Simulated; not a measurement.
# Ionisation of Rn³⁺: one atom, several choices of relativity

One table from this session's results is given with a row withheld; the runs are named, their logs left out.

Method: Kohn-Sham, BLYP, spin-unpolarised, spherical densities. Code: a radial shooting solver on a logarithmic mesh, Libxc functionals.

**What is computed**

```
element       : radon (Z = 86)
charge        : +3
electrons     : 83
configuration : [Hg] 6p3
ion           : Rn⁴⁺, [Hg] 6p2
choices       : non-relativistic; scalar-relativistic; Dirac, 2j+1 shares; Dirac, low j first; scalar-relativistic, finite nucleus; Dirac, 2j+1 shares, finite nucleus; Dirac, c × 5; Dirac, c × 10; Dirac, c × 1.5
```

Set-up of the first run:

The run's settings:

```text
Z 86
configuration [Hg] 6p3 7s0 5f0
relativity non-relativistic
functional b88,lyp
spin unpolarised
nucleus point
```

Command:

```console
$ python run_ks.py task.json out
```

This one command runs every case of the session in turn.

Steps of the session up to this table: non-relativistic: Rn³⁺.

One of the session's tables, all rows but one given; the rest of the session is left out.

It belongs to the step «non-relativistic: Rn³⁺». From the orbitals of this run (lengths in bohr):

| level | <r> | outermost maximum (interpolated) | 90 % within | nodes |
| --- | --- | --- | --- | --- |
| 4f | 0.3993 | 0.317 | 0.624 | 0 |
| 5s | ? | ? | ? | ? |
| 5p | 0.9079 | 0.837 | 1.30 | 3 |
| 5d | 1.057 | 0.930 | 1.55 | 2 |
| 6s | 1.974 | 1.80 | 2.80 | 5 |
| 6p | 2.227 | 2.01 | 3.18 | 4 |
| 7s | 4.107 | 3.94 | 5.73 | 6 |
| 5f | 2.128 | 1.52 | 3.48 | 1 |

Estimate the missing values for 5s.

The run gave: <r>: 0.8589; outermost maximum (interpolated): 0.804; 90 % within: 1.22; nodes: 4. In the column «<r>» it lies between 4f (0.3993) and 5p (0.9079).

Limits of these values: Spin polarisation and multiplet splitting of open shells are left out at every level.

Run times: 18 timed runs behind this needed 0.12 to 0.19 s of wall time each (median 0.18 s), on one thread of Arm Neoverse V2. The hosts were shared with other jobs, which can slow a run.
